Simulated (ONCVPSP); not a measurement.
**An ONCV potential for Mg, from input to tests**

Task: generate the file, and judge it by its errors in other configurations, its logarithmic derivatives, its ghosts and its cutoff.

Program: ONCVPSP 4.0.1.1 (patched build). Reference atom: PBE, scalar-relativistic, spherical and spin-unpolarised. All values are calculated.

## 1. The atom and the settings

The settings as typed:

```
element                 : magnesium (Mg, Z = 12)
type                    : optimised norm-conserving Vanderbilt (ONCV)
frozen core             : [He] 2s2
valence charge          : 8
reference configuration : 2p6 3s2
partial waves           : 3s: rc 2.45 bohr, ncon 4, nbas 8, qcut 3.4 1/bohr, 2 projectors, debl 1.6 Ha; 2p: rc 0.95 bohr, ncon 4, nbas 7, qcut 15.2 1/bohr, 2 projectors, debl 0.8 Ha; d scattering state at 0.12 Ha: rc 2.60 bohr, ncon 5, nbas 9, qcut 3.4 1/bohr, 2 projectors, debl 0.3 Ha
local potential         : polynomial inside 0.90 bohr (lpopt 5, dvloc0 0 Ha)
core correction         : not asked for
```

The outer shells as boxes (Hund's rule for the drawing; the calculation is spin-unpolarised):

```
[He] core
2s [↑↓]
2p [↑↓][↑↓][↑↓]
3s [↑↓]
```

## 2. Generating the potential

Mg.dat

```
# ATOM AND REFERENCE CONFIGURATION
# atsym  z   nc   nv     iexc    psfile
  Mg 12.00    2    2        4      upf
#
#   n    l    f
    1    0    2.00
    2    0    2.00
    2    1    6.00
    3    0    2.00
#
# PSEUDOPOTENTIAL AND OPTIMIZATION
# lmax
    2
#
#   l,   rc,      ep,       ncon, nbas, qcut
    0    2.45    0.00    4    8    3.40
    1    0.95    0.00    4    7   15.20
    2    2.60    0.12    5    9    3.40
#
# LOCAL POTENTIAL
# lloc, lpopt,  rc(5),   dvloc0
    4    5    0.90    0.00
#
# VANDERBILT-KLEINMAN-BYLANDER PROJECTORs
# l, nproj, debl
    0    2    1.60
    1    2    0.80
    2    2    0.30
#
# MODEL CORE CHARGE
# icmod, fcfact, rcfact
    0    0.00    0.00
#
# LOG DERIVATIVE ANALYSIS
# epsh1, epsh2, depsh
   -3.00    5.00    0.02
#
# OUTPUT GRID
# rlmax, drl
    6.00    0.01
#
# TEST CONFIGURATIONS
# ncnf
    4
# nvcnf
#   n    l    f
    2
    2    1    6.00
    3    0    1.00
#
    2
    2    1    6.00
    3    0    0.00
#
    2
    2    1    6.00
    3    0    1.50
#
    3
    2    1    6.00
    3    0    0.00
    3    1    2.00
#
```

Launch:

```console
$ oncvpsp.x < Mg.dat > Mg.out
```

Output in Mg.out (without the consistency checks and plot data):

```text
ONCVPSP  (Optimized Norm-Conservinng Vanderbilt PSeudopotential)
scalar-relativistic version 4.0.1.1, modified

#   n    l    f        energy (Ha)
    1    0    2.00    -4.6291303E+01
    2    0    2.00    -2.9342667E+00
    2    1    6.00    -1.7130252E+00
    3    0    2.00    -1.7292380E-01

Reference configufation results
  iterations    25
  all-electron total energy (Ha)   -2.00279817D+02

Begin loop to  construct optimized pseudo wave functions
and semi-local pseudopoentials for all angular momenta

   Wellstate for l =  0  n =  5
     eigenvalue =   1.4271
     asymptotic potential =   1.9271
     half-point radius =  4.9522

Calculating optimized projector #   1

 for l=   0

    Fraction of norm inside rc  0.323729
    Optimizing pswf for qcut=   3.40 a_B^-1,  ecut=   5.77 Ha
    Residual kinetic energy error=  2.65D-05 Ha

    Energy error per electron        Cutoff
         Ha          eV             Ha
         0.01000     0.27211        1.97
         0.00100     0.02721        3.65
         0.00010     0.00272        5.05
         0.00001     0.00027        9.32

Calculating optimized projector #   2

 for l=   0

    Fraction of norm inside rc  0.152374
    Optimizing pswf for qcut=   3.40 a_B^-1,  ecut=   5.77 Ha
    Residual kinetic energy error=  4.29D-04 Ha

    Energy error per electron        Cutoff
         Ha          eV             Ha
         0.01000     0.27211        4.17
         0.00100     0.02721        5.38
         0.00010     0.00272       10.23
         0.00001     0.00027       24.76

WARNING wellstate: negative energy specified for n= 3 l=  1
WARNING scattering state with energy  0.25000000
WARNING will be used for the first projector

   Wellstate for l =  1  n =  3
     eigenvalue =   0.2500
     asymptotic potential =   0.7500
     half-point radius =  3.3462

Calculating optimized projector #   1

 for l=   1

    Fraction of norm inside rc  0.800354
    Optimizing pswf for qcut=  15.20 a_B^-1,  ecut= 115.58 Ha
    Residual kinetic energy error=  1.33D-06 Ha

    Energy error per electron        Cutoff
         Ha          eV             Ha
         0.01000     0.27211       69.00
         0.00100     0.02721       84.73
         0.00010     0.00272       97.38
         0.00001     0.00027      106.83

Calculating optimized projector #   2

 for l=   1

    Fraction of norm inside rc  0.045857
    Optimizing pswf for qcut=  15.20 a_B^-1,  ecut= 115.58 Ha
    Residual kinetic energy error=  5.83D-07 Ha

    Energy error per electron        Cutoff
         Ha          eV             Ha
         0.01000     0.27211       53.19
         0.00100     0.02721       73.51
         0.00010     0.00272       89.84
         0.00001     0.00027      102.47

   Wellstate for l =  2  n =  3
     eigenvalue =   0.1200
     asymptotic potential =   0.6200
     half-point radius =  9.6996

   Wellstate for l =  2  n =  4
     eigenvalue =   0.4200
     asymptotic potential =   0.9200
     half-point radius =  8.5125

Calculating optimized projector #   1

 for l=   2

    Fraction of norm inside rc  0.064323
    Optimizing pswf for qcut=   3.39 a_B^-1,  ecut=   5.76 Ha
    Residual kinetic energy error=  1.20D-04 Ha

    Energy error per electron        Cutoff
         Ha          eV             Ha
         0.01000     0.27211        1.11
         0.00100     0.02721        3.26
         0.00010     0.00272        6.00
         0.00001     0.00027       32.97

Calculating optimized projector #   2

 for l=   2

    Fraction of norm inside rc  0.170175
    Optimizing pswf for qcut=   3.39 a_B^-1,  ecut=   5.76 Ha
    Residual kinetic energy error=  6.69D-04 Ha

    Energy error per electron        Cutoff
         Ha          eV             Ha
         0.01000     0.27211        2.63
         0.00100     0.02721        5.27
         0.00010     0.00272        7.90
         0.00001     0.00027       31.86

Construct Vanderbilt / Kleinmman-Bylander projectors

B matrix Hermiticity error, ll=   0
   1   2   -3.8871E-05

  Orthonormal projector coefficients  5.2330E+00  3.8096E-01

B matrix Hermiticity error, ll=   1
   1   2    1.4346E-04

  Orthonormal projector coefficients -1.4246E+01 -3.5202E+00

B matrix Hermiticity error, ll=   2
   1   2    1.2433E-06

  Orthonormal projector coefficients -8.7122E+00 -4.3577E+00

Pseudoatom total energy  -37.616803

Diagnostic tests using Vanderbilt-Kleinman-Bylander pseudopotentials
  1 or more projectors used as specified by nproj input data

   l    rcore       rmatch      e in        delta e   norm test  slope test

   0   2.4529086   2.5273842  -0.1729238  -0.0000003   1.0000067   0.9999455
   0   2.4529086   2.5273842   1.4270762   0.0000049   0.9998629   0.9998629

   1   0.9532359   0.9821782  -1.7130252  -0.0000204   1.0001136   1.0001396
   1   0.9532359   0.9821782   0.2500000  -0.0000015   1.0002318   1.0002318

   2   2.6041210   2.6831878   0.1200000   0.0000015   1.0000145   1.0000145
   2   2.6041210   2.6831878   0.4200000   0.0000023   1.0000282   1.0000282

 Testing for bound ghosts
   n   l    E NL Schr. Eq   E Basis Diag.   E Cutoff

   1   0       -0.172924       -0.168287     43.29

   2   1       -1.713046       -1.710975    244.72

 Testing for highly-localized positive-energy ghosts
       l    <radius>/rc     E Basis Diag.   E Cutoff

       0        0.185329        1.271979     43.29  WARNING - GHOST(+)

       2        0.859537        1.446324     64.91  WARNING - GHOST(+)

Test configuration 0

   n   l     f        eae           eps        diff
   1   0  2.0000  -46.29130288
   2   0  2.0000   -2.93426666
   2   1  6.0000   -1.71302518   -1.71304556   -2.04D-05
   3   0  2.0000   -0.17292380   -0.17292414   -3.41D-07

    Total energies and differences
      AE_ref= -2.00279817D+02  AE_tst= -2.00279817D+02  dif=  0.00D+00
      PS_ref= -3.76168027D+01  PS_tst= -3.76168027D+01  dif=  5.68D-14
      PSP excitation error= -5.68D-14

Test configuration 1

   n   l     f        eae           eps        diff
   1   0  2.0000  -46.63013699
   2   0  2.0000   -3.26756754
   2   1  6.0000   -2.04605563   -2.04192744    4.13D-03
   3   0  1.0000   -0.41813532   -0.41762752    5.08D-04

    Total energies and differences
      AE_ref= -2.00279817D+02  AE_tst= -1.99987287D+02  dif=  2.93D-01
      PS_ref= -3.76168027D+01  PS_tst= -3.73244131D+01  dif=  2.92D-01
      PSP excitation error=  1.40D-04

Test configuration 2

   n   l     f        eae           eps        diff
   1   0  2.0000  -47.04686345
   2   0  2.0000   -3.67376858
   2   1  6.0000   -2.45137639   -2.43782592    1.36D-02

    Total energies and differences
      AE_ref= -2.00279817D+02  AE_tst= -1.99435128D+02  dif=  8.45D-01
      PS_ref= -3.76168027D+01  PS_tst= -3.67742507D+01  dif=  8.43D-01
      PSP excitation error=  2.14D-03

Test configuration 3

   n   l     f        eae           eps        diff
   1   0  2.0000  -46.45005748
   2   0  2.0000   -3.09087706
   2   1  6.0000   -1.86953323   -1.86794158    1.59D-03
   3   0  1.5000   -0.29104377   -0.29094676    9.70D-05

    Total energies and differences
      AE_ref= -2.00279817D+02  AE_tst= -2.00164272D+02  dif=  1.16D-01
      PS_ref= -3.76168027D+01  PS_tst= -3.75012731D+01  dif=  1.16D-01
      PSP excitation error=  1.48D-05

Test configuration 4

   n   l     f        eae           eps        diff
   1   0  2.0000  -46.43869916
   2   0  2.0000   -3.07869091
   2   1  6.0000   -1.85644704   -1.84391022    1.25D-02
   3   1  2.0000   -0.09782219   -0.09771605    1.06D-04

    Total energies and differences
      AE_ref= -2.00279817D+02  AE_tst= -2.00015846D+02  dif=  2.64D-01
      PS_ref= -3.76168027D+01  PS_tst= -3.73530477D+01  dif=  2.64D-01
      PSP excitation error=  2.16D-04
```

Run time: 4.4 s. Hardware: 1 thread of Neoverse-N1, shared host.

The projector energies used in the p channel were -1.713, 0.250 Ha; the program set a typed value aside.

All-electron and pseudo partial waves u(r) = r·R(r), from the program's wave files:

| r (bohr) | 3s AE | 3s PS |
| --- | --- | --- |
| 0.130 | 0.0692 | 0.0131 |
| 0.260 | -0.1211 | 0.0279 |
| 0.390 | -0.2276 | 0.0462 |
| 0.520 | -0.2355 | 0.0694 |
| 0.650 | -0.1800 | 0.0986 |
| 0.780 | -0.0925 | 0.1340 |
| 0.910 | 0.0067 | 0.1752 |
| 1.040 | 0.1058 | 0.2209 |
| 1.170 | 0.1983 | 0.2698 |
| 1.300 | 0.2812 | 0.3202 |
| 1.430 | 0.3530 | 0.3704 |
| 1.560 | 0.4138 | 0.4187 |
| 1.690 | 0.4641 | 0.4635 |
| 1.820 | 0.5048 | 0.5030 |
| 1.950 | 0.5373 | 0.5360 |
| 2.080 | 0.5621 | 0.5615 |
| 2.210 | 0.5799 | 0.5798 |
| 2.340 | 0.5913 | 0.5913 |
| 2.470 | 0.5971 | 0.5971 |
| 2.600 | 0.5978 | 0.5978 |
| 2.730 | 0.5941 | 0.5941 |
| 2.860 | 0.5868 | 0.5868 |
| 2.990 | 0.5762 | 0.5762 |
| 3.120 | 0.5631 | 0.5631 |
| 3.250 | 0.5478 | 0.5478 |
| 3.380 | 0.5308 | 0.5308 |

## 3. Transferability, from the output's test configurations

The tests as a table, with energies relative to 2p6 3s2.

```csv
valence configuration,charge,ΔE all-electron (eV),error AE − PS (meV)
2p6 3s1,+1,7.960,+3.8
2p6 3s0,+2,22.985,+58
2p6 3s1.5,+0.5,3.144,+0.4
2p6 3s0 3p2,0,7.183,+5.9
```

## 4. Scattering by logarithmic derivatives

Taken from the files of the generation run. The phase is arctan(r·R′/R) of the radial function R, unwrapped, with energies in Ha. A pole is an energy at which the radial function vanishes at the test radius. The pseudo phase is shifted by a multiple of π to meet the all-electron one at the reference energy. Levels narrower than the energy grid can be missing from the poles. The last column is the largest difference on the grid between −0.5 and +0.5 Ha.

| channel | radius (bohr) | reference (Ha) | poles AE | poles PS | window around the reference with phases within 0.05 rad (Ha) | largest difference near zero (rad) |
| --- | --- | --- | --- | --- | --- | --- |
| s | 2.48 | -0.17 | -2.92, 0.89, 4.98 | 0.88, 1.28, 4.92 | -2.9 to 1.3 | 0.001 |
| p | 0.96 | -1.71 | -0.10 | -0.10 | the whole range | 0.000 |
| d | 2.64 | 0.12 | 1.32, 4.10 | 1.26, 1.73 | below 1.3 | 0.000 |

Phases (rad) along the scan:

| E (Ha) | s AE | s PS | p AE | p PS |
| --- | --- | --- | --- | --- |
| -2.98 | 1.325 | -1.786 | -0.212 | -0.212 |
| -2.54 | -1.808 | -1.812 | -0.626 | -0.626 |
| -2.10 | -1.848 | -1.850 | -0.954 | -0.954 |
| -1.66 | -1.907 | -1.909 | -1.179 | -1.179 |
| -1.22 | -2.018 | -2.019 | -1.333 | -1.333 |
| -0.78 | -2.299 | -2.300 | -1.445 | -1.445 |
| -0.34 | -3.357 | -3.357 | -1.531 | -1.531 |
| 0.10 | -4.334 | -4.334 | -1.601 | -1.601 |
| 0.54 | -4.605 | -4.605 | -1.663 | -1.663 |
| 0.98 | -4.737 | -4.738 | -1.720 | -1.720 |
| 1.42 | -4.851 | -7.992 | -1.774 | -1.774 |
| 1.86 | -5.028 | -8.167 | -1.831 | -1.831 |
| 2.30 | -5.652 | -8.761 | -1.891 | -1.891 |
| 2.74 | -7.207 | -10.320 | -1.959 | -1.959 |
| 3.18 | -7.586 | -10.720 | -2.039 | -2.039 |
| 3.62 | -7.708 | -10.847 | -2.137 | -2.136 |
| 4.06 | -7.772 | -10.914 | -2.261 | -2.260 |
| 4.50 | -7.816 | -10.960 | -2.423 | -2.421 |
| 4.94 | -7.851 | -10.998 | -2.636 | -2.632 |

## 5. Plane-wave cutoff and ghosts

From the same output: the cutoffs (Ha) at which the residual kinetic energy of the hardest occupied pseudo-wave falls to 1 and 0.1 mHa per electron are 85 Ha and 97 Ha.

The program's own ghost test: no bound ghost flagged; GHOST(+) flagged for s at 34.6 eV, d at 39.4 eV.

Cutoff (Ha) at which the first wave of each channel reaches a given error (Ha per electron):

| error | s | p | d |
| --- | --- | --- | --- |
| 1.0e-02 | 2.0 | 69.0 | 1.1 |
| 3.2e-03 | 2.9 | 77.5 | 1.9 |
| 1.0e-03 | 3.6 | 84.7 | 3.3 |
| 3.2e-04 | 4.4 | 91.9 | 4.6 |
| 1.0e-04 | 5.1 | 97.4 | 6.0 |
| 3.2e-05 | 5.8 | 102.3 | 12.5 |
| 1.0e-05 | 9.3 | 106.8 | 33.0 |

## 6. What came out

| quantity | value |
| --- | --- |
| cutoffs for 1 and 0.1 mHa per electron, occupied waves | 85 Ha and 97 Ha |
| bound ghosts | none found |
| GHOST(+) flags | s at 35 eV, d at 39 eV |
| largest test error (AE − PS) | +58 meV, for 2p6 3s0 |
| largest phase difference near zero energy, channels read | 0.001 rad |
| projector energies reset by the program | p: -1.713, 0.250 Ha |

What this shows: By total energies transferability is fair: the largest error is 58 meV on 23.0 eV, for 2p6 3s0. By its cutoff, 85 Ha for the looser tolerance, it is very hard. At the looser tolerance the 2p wave is the slowest; 3s needs 4 Ha. The program's ghost test flags no bound state. Near zero energy the phases of the channels with partial waves agree within 0.001 rad. The program also flags highly localised states, GHOST(+) (s, d).
